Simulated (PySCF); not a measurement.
# C3H8O2Si: core binding energies at several levels of theory

How much do the core binding energies of C3H8O2Si (`C=CO[Si@H](C)O`) depend on the level of theory, and what does each level cost?

Programs: PySCF 2.14.0, with density-fitted response routines of our own. Each step states its level of theory. These are calculated values for one molecule in the gas phase, unless marked as measured. Atoms are numbered from 0 throughout.

## 1. The molecule as given

14 atoms, charge 0, multiplicity 1; geometry from: GFN2-xTB. The atoms were then displaced at random by about 0.01 Å, so the start is not that level's minimum.

Bonds of the start (Å): C0–C1 1.31, C1–O2 1.35, O2–Si3 1.58, Si3–C4 1.90, Si3–O5 1.65, C0–H6 1.07, C0–H7 1.10, C1–H8 1.10, Si3–H9 1.44, C4–H10 1.08, C4–H11 1.10, C4–H12 1.08, O5–H13 0.96.

## 2. Geometry optimisation at PBE0-D3(BJ)/def2-SVP

Job settings and geometry (Å):

```
{"job": {"xc": "PBE0", "basis": "def2-SVP", "d3": "d3bj", "grid": 1, "shake": 0.01, "kind": "geom"}, "charge": 0, "multiplicity": 1}
C      2.306310     0.400760     0.069430
C      1.716980    -0.605050     0.674780
O      0.467910    -1.078570     0.464230
Si    -0.714680    -0.584500    -0.466870
C     -1.448470     1.089670     0.064570
O     -1.776110    -1.803460    -0.159650
H      3.299390     0.721900     0.301420
H      1.778810     0.992960    -0.693550
H      2.248120    -1.166240     1.453040
H     -0.379980    -0.577460    -1.869810
H     -2.321500     1.377470    -0.505370
H     -1.746600     1.072310     1.125050
H     -0.740950     1.901000    -0.035010
H     -2.696380    -1.755870    -0.430030
```

Launch:

```console
$ OMP_NUM_THREADS=1 python probes_run.py task.json out
```

This one command runs all jobs of the session in turn.

Output:

```text
step   0  E = -558.41455240  max force = 0.062184
step   1  E = -558.42435689  max force = 0.008724
step   2  E = -558.42487118  max force = 0.003925
step   3  E = -558.42493859  max force = 0.000796
step   4  E = -558.42494979  max force = 0.000624
step   5  E = -558.42496225  max force = 0.000858
step   6  E = -558.42497093  max force = 0.001733
step   7  E = -558.42499692  max force = 0.001505
step   8  E = -558.42501410  max force = 0.001040
step   9  E = -558.42503891  max force = 0.000507
step  10  E = -558.42505114  max force = 0.000728
step  11  E = -558.42507951  max force = 0.001011
step  12  E = -558.42512374  max force = 0.002747
step  13  E = -558.42524437  max force = 0.001777
step  14  E = -558.42556670  max force = 0.001903
step  15  E = -558.42564330  max force = 0.002358
step  16  E = -558.42584742  max force = 0.002810
step  17  E = -558.42607463  max force = 0.003177
step  18  E = -558.42652856  max force = 0.004920
step  19  E = -558.42631410  max force = 0.008995
step  20  E = -558.42748264  max force = 0.004134
step  21  E = -558.42775355  max force = 0.002562
step  22  E = -558.42792883  max force = 0.000464
step  23  E = -558.42793735  max force = 0.000372
optimisation converged
```

Wall time 3.6 min (1 thread of Arm Neoverse N1, shared host); peak memory 0.5 GiB.

Relaxation path: (the energy doesn't fall at every step)

```tsv
step	energy from step 0 (eV)	largest force component (eV/Å)
0	0.0000	3.1976
1	-0.2668	0.4486
2	-0.2808	0.2018
3	-0.2826	0.0409
4	-0.2829	0.0321
5	-0.2833	0.0441
6	-0.2835	0.0891
7	-0.2842	0.0774
8	-0.2847	0.0535
9	-0.2854	0.0261
10	-0.2857	0.0374
11	-0.2865	0.0520
12	-0.2877	0.1413
13	-0.2909	0.0914
14	-0.2997	0.0979
15	-0.3018	0.1213
16	-0.3074	0.1445
17	-0.3135	0.1634
18	-0.3259	0.2530
19	-0.3201	0.4625
20	-0.3518	0.2126
21	-0.3592	0.1317
22	-0.3640	0.0239
23	-0.3642	0.0191
```

Close pairs (by a distance rule), those that changed most:

```tsv
bond	before (Å)	after (Å)	change (Å)
O2–Si3	1.584	1.686	+0.102
Si3–H9	1.442	1.485	+0.043
Si3–C4	1.904	1.861	-0.042
C0–C1	1.314	1.337	+0.023
C0–H6	1.069	1.091	+0.021
C4–H12	1.081	1.101	+0.020
C4–H10	1.082	1.101	+0.019
C1–O2	1.352	1.343	-0.009
```

The next job starts from the end point, and lists it.

```tsv
at the end point	value
point group (found at 0.08 Å tolerance)	C1
rotational constants (GHz, main isotopes)	5.014, 1.902, 1.549
dipole moment (D)	1.87
```

## 3. Core holes by ΔSCF: SCAN, X2C

Job settings and geometry (Å):

```
{"job": {"kind": "xps"}, "charge": 0, "multiplicity": 1}
C      2.257097     0.186414    -0.009864
C      1.583429    -0.782766     0.618155
O      0.313697    -1.162905     0.400505
Si    -0.863753    -0.449361    -0.573105
C     -1.275300     1.223717     0.131501
O     -2.151932    -1.484326    -0.573501
H      3.293665     0.383869     0.265354
H      1.819471     0.789418    -0.810010
H      2.059076    -1.380126     1.404904
H     -0.399574    -0.391873    -1.982692
H     -2.099527     1.692992    -0.427114
H     -1.577270     1.135813     1.187341
H     -0.403024     1.894131     0.091582
H     -2.568792    -1.673701     0.271714
```

Method: delta-SCF UKS SCAN, pcX-2 on the ionised atom, pcseg-1 elsewhere, spin-free X2C.

Output:

```text
ground state, core basis on atom 0 (C), 159 functions
  cycle   1  E = -559.48805300  |g| = 9.31e-01
  cycle   2  E = -559.20733652  |g| = 1.51e+00
  cycle   3  E = -559.65565316  |g| = 2.07e-01
  cycle   4  E = -559.66465802  |g| = 6.84e-02
  cycle   5  E = -559.66536689  |g| = 4.50e-02
  cycle   6  E = -559.66587569  |g| = 8.15e-03
  cycle   7  E = -559.66589193  |g| = 2.61e-03
  cycle   8  E = -559.66589248  |g| = 1.13e-03
  cycle   9  E = -559.66589232  |g| = 1.81e-04
  E(ground) = -559.71201751 Eh
hole in C 1s of atom 0
  cycle   1  E = -548.43505085  |g| = 1.51e+00
  cycle   2  E = -547.61508625  |g| = 1.90e+00
  cycle   3  E = -548.86327617  |g| = 5.99e-01
  cycle   4  E = -548.93366218  |g| = 4.44e-01
  cycle   5  E = -549.00922927  |g| = 6.94e-02
  cycle   6  E = -549.01065755  |g| = 3.09e-02
  cycle   7  E = -549.01104329  |g| = 9.42e-03
  cycle   8  E = -549.01107491  |g| = 5.14e-03
  cycle   9  E = -549.01109039  |g| = 1.54e-03
  cycle  10  E = -549.01109116  |g| = 8.10e-04
  cycle  11  E = -549.01109418  |g| = 3.11e-04
  E(ion) = -549.05664736 Eh   <S^2> = 0.7766   hole on atom = 1.000   binding energy = 289.947 eV
ground state, core basis on atom 1 (C), 159 functions
  cycle   1  E = -559.66799785  |g| = 6.11e-02
  cycle   2  E = -559.66732780  |g| = 5.59e-02
  cycle   3  E = -559.66763598  |g| = 4.56e-02
  cycle   4  E = -559.66817208  |g| = 8.75e-03
  cycle   5  E = -559.66818625  |g| = 1.24e-03
  cycle   6  E = -559.66818669  |g| = 3.09e-04
  E(ground) = -559.71411390 Eh
hole in C 1s of atom 1
  cycle   1  E = -548.36104234  |g| = 1.51e+00
  cycle   2  E = -544.81209628  |g| = 2.93e+00
  cycle   3  E = -548.53531524  |g| = 9.06e-01
  cycle   4  E = -548.81390840  |g| = 5.14e-01
  cycle   5  E = -548.90224985  |g| = 2.35e-01
  cycle   6  E = -548.92227259  |g| = 1.17e-01
  cycle   7  E = -548.92883872  |g| = 2.36e-02
  cycle   8  E = -548.92929810  |g| = 1.23e-02
  cycle   9  E = -548.92954723  |g| = 8.11e-03
  cycle  10  E = -548.92972525  |g| = 6.74e-03
  cycle  11  E = -548.92984512  |g| = 3.29e-03
  cycle  12  E = -548.92986437  |g| = 1.68e-03
  cycle  13  E = -548.92986761  |g| = 8.49e-04
  cycle  14  E = -548.92986725  |g| = 1.82e-04
  E(ion) = -548.97477712 Eh   <S^2> = 0.8540   hole on atom = 1.000   binding energy = 292.232 eV
ground state, core basis on atom 2 (O), 159 functions
  cycle   1  E = -559.69690519  |g| = 1.05e-01
  cycle   2  E = -559.69432263  |g| = 1.23e-01
  cycle   3  E = -559.69650697  |g| = 6.62e-02
  cycle   4  E = -559.69745279  |g| = 1.07e-02
  cycle   5  E = -559.69747989  |g| = 1.88e-03
  cycle   6  E = -559.69748284  |g| = 3.75e-04
  E(ground) = -559.74075560 Eh
hole in O 1s of atom 2
  cycle   1  E = -539.07820732  |g| = 2.23e+00
  cycle   2  E = -538.28530171  |g| = 2.37e+00
  cycle   3  E = -539.68531658  |g| = 6.81e-01
  cycle   4  E = -539.75241720  |g| = 5.36e-01
  cycle   5  E = -539.90879365  |g| = 7.75e-02
  cycle   6  E = -539.91091156  |g| = 3.09e-02
  cycle   7  E = -539.91135478  |g| = 1.00e-02
  cycle   8  E = -539.91138802  |g| = 6.13e-03
  cycle   9  E = -539.91140937  |g| = 1.97e-03
  cycle  10  E = -539.91141784  |g| = 1.55e-03
  cycle  11  E = -539.91142563  |g| = 1.29e-03
  cycle  12  E = -539.91144077  |g| = 9.51e-04
  cycle  13  E = -539.91145162  |g| = 5.21e-04
  cycle  14  E = -539.91145211  |g| = 2.35e-04
  E(ion) = -539.95501346 Eh   <S^2> = 0.7676   hole on atom = 1.000   binding energy = 538.397 eV
ground state, core basis on atom 3 (Si), 170 functions
  cycle   1  E = -559.77320987  |g| = 3.04e-01
  cycle   2  E = -559.76899615  |g| = 1.84e-01
  cycle   3  E = -559.76683926  |g| = 2.01e-01
  cycle   4  E = -559.77467989  |g| = 3.95e-02
  cycle   5  E = -559.77507824  |g| = 9.66e-03
  cycle   6  E = -559.77510173  |g| = 1.31e-03
  cycle   7  E = -559.77510230  |g| = 3.87e-04
  E(ground) = -559.77931843 Eh
hole in Si 1s of atom 3
  cycle   1  E = -490.81483192  |g| = 4.35e+00
  cycle   2  E = -490.13479353  |g| = 2.45e+00
  cycle   3  E = -490.85089884  |g| = 1.29e+00
  cycle   4  E = -491.80406201  |g| = 3.55e-01
  cycle   5  E = -491.79545026  |g| = 3.94e-01
  cycle   6  E = -491.85689001  |g| = 8.96e-02
  cycle   7  E = -491.86026913  |g| = 3.51e-02
  cycle   8  E = -491.86085345  |g| = 1.37e-02
  cycle   9  E = -491.86094283  |g| = 3.75e-03
  cycle  10  E = -491.86094853  |g| = 1.13e-03
  cycle  11  E = -491.86094863  |g| = 3.00e-04
  E(ion) = -491.87239357 Eh   <S^2> = 0.7520   hole on atom = 1.000   binding energy = 1847.842 eV
hole in Si 2p of atom 3
  cycle   1  E = -555.48077960  |g| = 1.24e+00
  cycle   2  E = -555.28960667  |g| = 1.19e+00
  cycle   3  E = -555.73540395  |g| = 3.69e-01
  cycle   4  E = -555.79215388  |g| = 1.35e-01
  cycle   5  E = -555.79749047  |g| = 5.45e-02
  cycle   6  E = -555.79878780  |g| = 1.49e-02
  cycle   7  E = -555.79887370  |g| = 7.74e-03
  cycle   8  E = -555.79889775  |g| = 4.20e-03
  cycle   9  E = -555.79890699  |g| = 1.05e-03
  cycle  10  E = -555.79890747  |g| = 2.94e-04
  E(ion) = -555.81345646 Eh   <S^2> = 0.7519   hole on atom = 1.003   binding energy = 107.917 eV
  2p3/2 = 107.751 eV   2p1/2 = 108.379 eV
ground state, core basis on atom 4 (C), 159 functions
  cycle   1  E = -559.66468213  |g| = 6.39e-02
  cycle   2  E = -559.66460496  |g| = 3.76e-02
  cycle   3  E = -559.66478226  |g| = 2.66e-02
  cycle   4  E = -559.66491321  |g| = 7.69e-03
  cycle   5  E = -559.66492556  |g| = 1.91e-03
  cycle   6  E = -559.66492845  |g| = 5.98e-04
  cycle   7  E = -559.66492922  |g| = 1.48e-04
  E(ground) = -559.71064499 Eh
hole in C 1s of atom 4
  cycle   1  E = -548.42780358  |g| = 1.50e+00
  cycle   2  E = -547.64393744  |g| = 1.84e+00
  cycle   3  E = -548.92245401  |g| = 3.96e-01
  cycle   4  E = -548.95749427  |g| = 2.91e-01
  cycle   5  E = -548.98832433  |g| = 8.63e-02
  cycle   6  E = -548.99065870  |g| = 4.31e-02
  cycle   7  E = -548.99153779  |g| = 1.42e-02
  cycle   8  E = -548.99162512  |g| = 5.92e-03
  cycle   9  E = -548.99164509  |g| = 1.48e-03
  cycle  10  E = -548.99164515  |g| = 1.32e-03
  cycle  11  E = -548.99164678  |g| = 3.32e-04
  E(ion) = -549.03639322 Eh   <S^2> = 0.7669   hole on atom = 1.000   binding energy = 290.461 eV
ground state, core basis on atom 5 (O), 159 functions
  cycle   1  E = -559.69712652  |g| = 9.89e-02
  cycle   2  E = -559.69655779  |g| = 7.22e-02
  cycle   3  E = -559.69693994  |g| = 5.50e-02
  cycle   4  E = -559.69743616  |g| = 5.13e-03
  cycle   5  E = -559.69744352  |g| = 1.57e-03
  cycle   6  E = -559.69744353  |g| = 5.99e-04
  cycle   7  E = -559.69744435  |g| = 8.92e-05
  E(ground) = -559.74051036 Eh
hole in O 1s of atom 5
  cycle   1  E = -539.09002269  |g| = 2.22e+00
  cycle   2  E = -536.99031177  |g| = 2.54e+00
  cycle   3  E = -539.54433715  |g| = 8.20e-01
  cycle   4  E = -539.86104224  |g| = 2.75e-01
  cycle   5  E = -539.88080552  |g| = 1.96e-01
  cycle   6  E = -539.89432350  |g| = 1.02e-01
  cycle   7  E = -539.89937770  |g| = 1.18e-02
  cycle   8  E = -539.89943882  |g| = 5.15e-03
  cycle   9  E = -539.89944903  |g| = 2.21e-03
  cycle  10  E = -539.89945275  |g| = 7.50e-04
  cycle  11  E = -539.89945270  |g| = 2.79e-04
  E(ion) = -539.94322968 Eh   <S^2> = 0.7614   hole on atom = 1.000   binding energy = 538.711 eV
```

It took 78 s on 1 thread of Arm Neoverse N1, shared host; peak memory 0.62 GiB.

Binding energies by hole, beside the orbital energy of the ground state; the difference holds orbital relaxation and, for a density functional, its self-interaction error:

```tsv
hole	stands for	environment	ΔSCF (eV; 2p as the shell's mean)	−ε (eV)	⟨S²⟩
C1s on C0	C0	β carbon of an enol-ether or enamine type C=C	289.95	273.3	0.777
C1s on C1	C1	alkene carbon bearing oxygen	292.23 (doubtful)	275.3	0.854
O1s on O2	O2	oxygen bonded to C, Si	538.40	517.1	0.768
Si1s on Si3	Si3	silicon bonded to C, 2 O, H	1847.84	1794.3	0.752
Si2p on Si3	Si3	silicon bonded to C, 2 O, H	107.96	97.0	0.752
C1s on C4	C4	methyl carbon bonded to Si	290.46	273.4	0.767
O1s on O5	O5	oxygen bonded to Si, H	538.71	516.7	0.761
```

Doubtful: the ion did not converge, its hole moved, or its ⟨S²⟩ is well above 0.75.

With the spin-orbit splitting: Si3 2p3/2 107.75, 2p1/2 108.38 eV. The table gives each 2p level as the mean over the whole 2p shell (two parts 2p3/2, one part 2p1/2), which differs a little from the single hole in the log.

## 4. X-ray photoelectron lines: B3LYP, X2C

The job, as its differences from that of step 3:

```diff
@@ -1,2 +1,2 @@
-{"job": {"kind": "xps"}, "charge": 0, "multiplicity": 1}
+{"job": {"kind": "xps", "xc": "B3LYP"}, "charge": 0, "multiplicity": 1}
 C      2.257097     0.186414    -0.009864
```

With the program's defaults for keys left out, this is: delta-SCF UKS B3LYP, pcX-2 on the ionised atom, pcseg-1 elsewhere, spin-free X2C.

Output:

```text
ground state, core basis on atom 0 (C), 159 functions
  cycle   1  E = -559.65022006  |g| = 9.30e-01
  cycle   2  E = -559.42359732  |g| = 1.43e+00
  cycle   3  E = -559.81498132  |g| = 1.48e-01
  cycle   4  E = -559.81930876  |g| = 5.61e-02
  cycle   5  E = -559.81995649  |g| = 2.46e-02
  cycle   6  E = -559.82009547  |g| = 5.16e-03
  cycle   7  E = -559.82010262  |g| = 1.51e-03
  cycle   8  E = -559.82010354  |g| = 3.34e-04
  E(ground) = -559.82056477 Eh
hole in C 1s of atom 0
  cycle   1  E = -548.59125802  |g| = 1.51e+00
  cycle   2  E = -547.97319958  |g| = 1.81e+00
  cycle   3  E = -549.06954734  |g| = 4.75e-01
  cycle   4  E = -549.10915151  |g| = 3.63e-01
  cycle   5  E = -549.15842666  |g| = 4.74e-02
  cycle   6  E = -549.15917215  |g| = 1.87e-02
  cycle   7  E = -549.15934069  |g| = 3.77e-03
  cycle   8  E = -549.15935044  |g| = 2.48e-03
  cycle   9  E = -549.15935430  |g| = 9.43e-04
  cycle  10  E = -549.15935534  |g| = 3.99e-04
  E(ion) = -549.15975237 Eh   <S^2> = 0.7649   hole on atom = 1.000   binding energy = 290.095 eV
ground state, core basis on atom 1 (C), 159 functions
  cycle   1  E = -559.82195639  |g| = 4.50e-02
  cycle   2  E = -559.82183419  |g| = 3.05e-02
  cycle   3  E = -559.82194011  |g| = 2.15e-02
  cycle   4  E = -559.82204780  |g| = 5.72e-03
  cycle   5  E = -559.82205449  |g| = 7.50e-04
  cycle   6  E = -559.82205440  |g| = 1.31e-04
  E(ground) = -559.82256915 Eh
hole in C 1s of atom 1
  cycle   1  E = -548.51921217  |g| = 1.51e+00
  cycle   2  E = -547.52199861  |g| = 2.06e+00
  cycle   3  E = -549.00241125  |g| = 4.20e-01
  cycle   4  E = -549.03377721  |g| = 3.27e-01
  cycle   5  E = -549.07543615  |g| = 8.49e-02
  cycle   6  E = -549.07803032  |g| = 3.04e-02
  cycle   7  E = -549.07841775  |g| = 8.36e-03
  cycle   8  E = -549.07848251  |g| = 4.49e-03
  cycle   9  E = -549.07853367  |g| = 2.41e-03
  cycle  10  E = -549.07856334  |g| = 1.17e-03
  cycle  11  E = -549.07857041  |g| = 4.63e-04
  E(ion) = -549.07900990 Eh   <S^2> = 0.7829   hole on atom = 1.000   binding energy = 292.347 eV
ground state, core basis on atom 2 (O), 159 functions
  cycle   1  E = -559.84943940  |g| = 7.05e-02
  cycle   2  E = -559.84901097  |g| = 5.95e-02
  cycle   3  E = -559.84936670  |g| = 3.88e-02
  cycle   4  E = -559.84963114  |g| = 6.56e-03
  cycle   5  E = -559.84963940  |g| = 9.68e-04
  cycle   6  E = -559.84964145  |g| = 1.24e-04
  E(ground) = -559.85018159 Eh
hole in O 1s of atom 2
  cycle   1  E = -539.24533518  |g| = 2.24e+00
  cycle   2  E = -538.67525963  |g| = 2.28e+00
  cycle   3  E = -539.95885586  |g| = 5.08e-01
  cycle   4  E = -539.99029564  |g| = 4.01e-01
  cycle   5  E = -540.07226647  |g| = 4.64e-02
  cycle   6  E = -540.07299958  |g| = 1.50e-02
  cycle   7  E = -540.07311093  |g| = 2.84e-03
  cycle   8  E = -540.07311482  |g| = 1.51e-03
  cycle   9  E = -540.07311617  |g| = 4.30e-04
  E(ion) = -540.07351516 Eh   <S^2> = 0.7568   hole on atom = 1.000   binding energy = 538.151 eV
ground state, core basis on atom 3 (Si), 170 functions
  cycle   1  E = -559.90036674  |g| = 1.79e-01
  cycle   2  E = -559.89938399  |g| = 1.10e-01
  cycle   3  E = -559.89989905  |g| = 8.78e-02
  cycle   4  E = -559.90130860  |g| = 1.86e-02
  cycle   5  E = -559.90138189  |g| = 4.83e-03
  cycle   6  E = -559.90138674  |g| = 5.71e-04
  cycle   7  E = -559.90138780  |g| = 9.29e-05
  E(ground) = -559.90174321 Eh
hole in Si 1s of atom 3
  cycle   1  E = -490.97847741  |g| = 4.39e+00
  cycle   2  E = -491.21216726  |g| = 2.08e+00
  cycle   3  E = -491.76944880  |g| = 7.69e-01
  cycle   4  E = -492.00190360  |g| = 3.24e-01
  cycle   5  E = -492.03622081  |g| = 1.14e-01
  cycle   6  E = -492.04193008  |g| = 2.07e-02
  cycle   7  E = -492.04207880  |g| = 1.22e-02
  cycle   8  E = -492.04214548  |g| = 3.69e-03
  cycle   9  E = -492.04215188  |g| = 6.52e-04
  cycle  10  E = -492.04215264  |g| = 3.12e-04
  E(ion) = -492.04248822 Eh   <S^2> = 0.7516   hole on atom = 1.000   binding energy = 1846.544 eV
hole in Si 2p of atom 3
  cycle   1  E = -555.61407981  |g| = 1.24e+00
  cycle   2  E = -555.56471262  |g| = 1.06e+00
  cycle   3  E = -555.89958325  |g| = 2.85e-01
  cycle   4  E = -555.93068579  |g| = 1.05e-01
  cycle   5  E = -555.93412640  |g| = 3.65e-02
  cycle   6  E = -555.93470979  |g| = 1.06e-02
  cycle   7  E = -555.93476512  |g| = 2.90e-03
  cycle   8  E = -555.93476849  |g| = 9.63e-04
  cycle   9  E = -555.93476846  |g| = 3.63e-04
  E(ion) = -555.93510348 Eh   <S^2> = 0.7520   hole on atom = 1.002   binding energy = 107.938 eV
  2p3/2 = 107.776 eV   2p1/2 = 108.400 eV
ground state, core basis on atom 4 (C), 159 functions
  cycle   1  E = -559.81895288  |g| = 4.74e-02
  cycle   2  E = -559.81888283  |g| = 3.22e-02
  cycle   3  E = -559.81902209  |g| = 2.01e-02
  cycle   4  E = -559.81909682  |g| = 3.17e-03
  cycle   5  E = -559.81909892  |g| = 6.11e-04
  cycle   6  E = -559.81909868  |g| = 2.40e-04
  E(ground) = -559.81931032 Eh
hole in C 1s of atom 4
  cycle   1  E = -548.58528736  |g| = 1.51e+00
  cycle   2  E = -548.12843435  |g| = 1.68e+00
  cycle   3  E = -549.10856635  |g| = 2.86e-01
  cycle   4  E = -549.12896180  |g| = 1.83e-01
  cycle   5  E = -549.14126498  |g| = 3.19e-02
  cycle   6  E = -549.14159591  |g| = 1.55e-02
  cycle   7  E = -549.14171371  |g| = 3.86e-03
  cycle   8  E = -549.14172181  |g| = 1.77e-03
  cycle   9  E = -549.14172429  |g| = 6.33e-04
  cycle  10  E = -549.14172381  |g| = 4.15e-04
  E(ion) = -549.14198752 Eh   <S^2> = 0.7595   hole on atom = 1.000   binding energy = 290.545 eV
ground state, core basis on atom 5 (O), 159 functions
  cycle   1  E = -559.84990915  |g| = 6.82e-02
  cycle   2  E = -559.84974879  |g| = 4.24e-02
  cycle   3  E = -559.84985486  |g| = 3.42e-02
  cycle   4  E = -559.85004803  |g| = 1.83e-03
  cycle   5  E = -559.85004884  |g| = 5.00e-04
  cycle   6  E = -559.85004872  |g| = 1.62e-04
  E(ground) = -559.85050720 Eh
hole in O 1s of atom 5
  cycle   1  E = -539.25663778  |g| = 2.23e+00
  cycle   2  E = -537.30336094  |g| = 2.51e+00
  cycle   3  E = -539.76024205  |g| = 7.52e-01
  cycle   4  E = -540.03248188  |g| = 2.34e-01
  cycle   5  E = -540.05140097  |g| = 1.33e-01
  cycle   6  E = -540.05748353  |g| = 7.55e-02
  cycle   7  E = -540.06010021  |g| = 7.92e-03
  cycle   8  E = -540.06012554  |g| = 2.07e-03
  cycle   9  E = -540.06012735  |g| = 1.01e-03
  cycle  10  E = -540.06012758  |g| = 3.43e-04
  E(ion) = -540.06045624 Eh   <S^2> = 0.7565   hole on atom = 1.000   binding energy = 538.515 eV
```

Run time: 94 s. Hardware: 1 thread of Arm Neoverse N1, shared host; peak memory 0.72 GiB.

The holes in one table. −ε is the ground-state orbital energy:

```tsv
hole	stands for	environment	ΔSCF (eV; 2p as the shell's mean)	−ε (eV)	⟨S²⟩
C1s on C0	C0	β carbon of an enol-ether or enamine type C=C	290.10	276.6	0.765
C1s on C1	C1	alkene carbon bearing oxygen	292.35	278.7	0.783
O1s on O2	O2	oxygen bonded to C, Si	538.15	521.3	0.757
Si1s on Si3	Si3	silicon bonded to C, 2 O, H	1846.54	1803.9	0.752
Si2p on Si3	Si3	silicon bonded to C, 2 O, H	107.98	99.6	0.752
C1s on C4	C4	methyl carbon bonded to Si	290.54	276.8	0.759
O1s on O5	O5	oxygen bonded to Si, H	538.51	521.0	0.757
```

With the spin-orbit splitting: Si3 2p3/2 107.78, 2p1/2 108.40 eV. The table gives each 2p level as the mean over the whole 2p shell (two parts 2p3/2, one part 2p1/2), which differs a little from the single hole in the log.

(Continued in part 2 of 4.)
